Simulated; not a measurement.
# CH₄OS₂W: inputs that go wrong

3 inputs were typed for CH₄OS₂W. Each is run as it stands; the log then has to tell whether the result can be used.

Method: the settings change from run to run; program: unnamed code, Gaussian basis.

**1. The molecule**

An earlier PBE0-D4 in a triple-zeta def2 set relaxation fixed the geometry. W takes a core potential in def2 sets; no spin-orbit term is included.

SMILES `[CH3][W]([OH])(=[S])=[S]`, 9 atoms, charge 0, spin multiplicity 1.

Atoms are counted from 1 here; the program's logs count them from 0.

Bond lengths: C1–W2 2.098 Å, C1–H6 1.094 Å, C1–H7 1.094 Å, C1–H8 1.092 Å, W2–O3 1.867 Å, W2–S4 2.120 Å, W2–S5 2.123 Å, O3–H9 0.961 Å. Angles: W2–C1–H6 108.8°, W2–C1–H7 109.4°, W2–C1–H8 111.2°, H6–C1–H7 109.8°, H6–C1–H8 108.8°, H7–C1–H8 108.9°, C1–W2–O3 107.7°, C1–W2–S4 104.9°, C1–W2–S5 104.8°, O3–W2–S4 114.3°, O3–W2–S5 112.7°, S4–W2–S5 111.6°, W2–O3–H9 125.0°.

As a file:

```xyz
9
CH4OS2W
C    -1.34966   -0.03453    0.05335
W     0.70060    0.28524   -0.25445
O     1.61702   -0.47408    1.18353
S     1.11857   -0.61391   -2.12884
S     0.91243    2.39650   -0.33665
H    -1.63820    0.42017    1.00611
H    -1.54992   -1.10993    0.07986
H    -1.94283    0.41535   -0.74507
H     2.13197   -1.28481    1.14214
```

**2. Try 1**

The input, in.yaml:

```yaml
crystal:
  periodic: [false, false, false]
  atoms:
    - {symbol: C, position_ang: [-1.349655, -0.034525, 0.053348]}
    - {symbol: W, position_ang: [0.700602, 0.285244, -0.254450]}
    - {symbol: O, position_ang: [1.617024, -0.474083, 1.183533]}
    - {symbol: S, position_ang: [1.118571, -0.613908, -2.128836]}
    - {symbol: S, position_ang: [0.912431, 2.396505, -0.336648]}
    - {symbol: H, position_ang: [-1.638198, 0.420171, 1.006112]}
    - {symbol: H, position_ang: [-1.549924, -1.109931, 0.079858]}
    - {symbol: H, position_ang: [-1.942829, 0.415347, -0.745071]}
    - {symbol: H, position_ang: [2.131968, -1.284810, 1.142145]}
basis:
  gaussian: {orbitals: def2-TZVPP}
total_charge: -1
magnetization: {spin_polarized: true, initial_magnetization: 1}
hamiltonian: {xc: {name: wB97X-D}, dispersion: d3bj}
output: {forces: true}
```

Launch:

```sh
$ dft run in.yaml --threads 4 --pin off --events-out ev --progress --plain --max-ram 10444MiB
```

Log:

```text
Error: YAML parse error: error: line 17 column 19: hamiltonian.xc: no functional is named "wB97X-D"; the names, which are not case-sensitive, are SVWN5, SPW92, PBE, PBE0, PBEsol, revPBE, revPBE0, RPBE, rPW86-PBE, HSE06, wPBEh, LC-wPBE, HISS, HF, BLYP, B3LYP, B3LYP5, BHLYP, CAM-B3LYP, r2SCAN, r2SCANh, r2SCAN0, r2SCAN50, B97, wB97, wB97X, wB97X-V, B97M-V, wB97M-V, B2PLYP, B2GP-PLYP, PBE0-DH, PBE-QIDH
  --> <input>:17:19
   |
15 | total_charge: -1
16 | magnetization: {spin_polarized: true, initial_magnetization: 1}
17 | hamiltonian: {xc: {name: wB97X-D}, dispersion: d3bj}
   |                   ^ hamiltonian.xc: no functional is named "wB97X-D"; the names, which are not case-sensitive, are SVWN5, SPW92, PBE, PBE0, PBEsol, revPBE, revPBE0, RPBE, rPW86-PBE, HSE06, wPBEh, LC-wPBE, HISS, HF, BLYP, B3LYP, B3LYP5, BHLYP, CAM-B3LYP, r2SCAN, r2SCANh, r2SCAN0, r2SCAN50, B97, wB97, wB97X, wB97X-V, B97M-V, wB97M-V, B2PLYP, B2GP-PLYP, PBE0-DH, PBE-QIDH
18 | output: {forces: true}
   |
```

It took 0.05 s on 4 threads of Arm Neoverse V2, shared host.

**Diagnosis.** The program refused the input. The method's name isn't one that the program takes here. It also asks for charge -1 and multiplicity 2, another species or state than the molecule above. To mend it, name a functional that the program knows, and set charge and spin to those of the species named.

**3. Try 2**

The input, in.yaml:

```yaml
crystal:
  periodic: [false, false, false]
  atoms:
    - {symbol: C, position_ang: [-1.349655, -0.034525, 0.053348]}
    - {symbol: W, position_ang: [0.700602, 0.285244, -0.254450]}
    - {symbol: O, position_ang: [1.617024, -0.474083, 1.183533]}
    - {symbol: S, position_ang: [1.118571, -0.613908, -2.128836]}
    - {symbol: S, position_ang: [0.912431, 2.396505, -0.336648]}
    - {symbol: H, position_ang: [-1.638198, 0.420171, 1.006112]}
    - {symbol: H, position_ang: [-1.549924, -1.109931, 0.079858]}
    - {symbol: H, position_ang: [-1.942829, 0.415347, -0.745071]}
    - {symbol: H, position_ang: [2.131968, -1.284810, 1.142145]}
basis:
  gaussian: {orbitals: def2-TZVPD}
hamiltonian: {xc: {name: PBE1PBE}}
accuracy: high
output: {forces: true}
```

Same command.

Log:

```text
Error: YAML parse error: error: line 15 column 19: hamiltonian.xc: no functional is named "PBE1PBE"; the names, which are not case-sensitive, are SVWN5, SPW92, PBE, PBE0, PBEsol, revPBE, revPBE0, RPBE, rPW86-PBE, HSE06, wPBEh, LC-wPBE, HISS, HF, BLYP, B3LYP, B3LYP5, BHLYP, CAM-B3LYP, r2SCAN, r2SCANh, r2SCAN0, r2SCAN50, B97, wB97, wB97X, wB97X-V, B97M-V, wB97M-V, B2PLYP, B2GP-PLYP, PBE0-DH, PBE-QIDH
  --> <input>:15:19
   |
13 | basis:
14 |   gaussian: {orbitals: def2-TZVPD}
15 | hamiltonian: {xc: {name: PBE1PBE}}
   |                   ^ hamiltonian.xc: no functional is named "PBE1PBE"; the names, which are not case-sensitive, are SVWN5, SPW92, PBE, PBE0, PBEsol, revPBE, revPBE0, RPBE, rPW86-PBE, HSE06, wPBEh, LC-wPBE, HISS, HF, BLYP, B3LYP, B3LYP5, BHLYP, CAM-B3LYP, r2SCAN, r2SCANh, r2SCAN0, r2SCAN50, B97, wB97, wB97X, wB97X-V, B97M-V, wB97M-V, B2PLYP, B2GP-PLYP, PBE0-DH, PBE-QIDH
16 | accuracy: high
17 | output: {forces: true}
   |
```

It took 0.05 s on 4 threads of Arm Neoverse V2, shared host.

Diagnosis: The program refused the input. The method's name isn't one that the program takes here. To mend it, name a functional that the program knows.

**4. Try 3**

The input, in.yaml:

```yaml
crystal:
  periodic: [false, false, false]
  atoms:
    - {symbol: C, position_ang: [-1.349655, -0.034525, 0.053348]}
    - {symbol: W, position_ang: [0.700602, 0.285244, -0.254450]}
    - {symbol: O, position_ang: [1.617024, -0.474083, 1.183533]}
    - {symbol: S, position_ang: [1.118571, -0.613908, -2.128836]}
    - {symbol: S, position_ang: [0.912431, 2.396505, -0.336648]}
    - {symbol: H, position_ang: [-1.638198, 0.420171, 1.006112]}
    - {symbol: H, position_ang: [-1.549924, -1.109931, 0.079858]}
    - {symbol: H, position_ang: [-1.942829, 0.415347, -0.745071]}
    - {symbol: H, position_ang: [2.131968, -1.284810, 1.142145]}
basis:
  gaussian: {orbitals: x2c-TZVPPall, point_charges: [{charge: 1.00, position_ang: [7.130, -0.597, -0.909]}]}
hamiltonian: {xc: {name: B2PLYP}, dispersion: rvv10}
output: {forces: true}
```

Same command.

Log:

```text
Error: invalid value for `hamiltonian.dispersion`: this functional's text states its nonlocal part
```

It took 0.05 s on 4 threads of Arm Neoverse V2, shared host.

Diagnosis: The program refused the input. The dispersion term doesn't go with the functional. 

**5. How the tries ended**

```csv
try,level,ended,cause,time
1,wB97X-D/def2-TZVPP,refused,the method's name isn't one that the program takes here,0.05 s
2,PBE1PBE/def2-TZVPD,refused,the method's name isn't one that the program takes here,0.05 s
3,B2PLYP/x2c-TZVPPall,refused,the dispersion term doesn't go with the functional,0.05 s
```

**Reading.** 3 refused. A refusal costs next to no computing time.
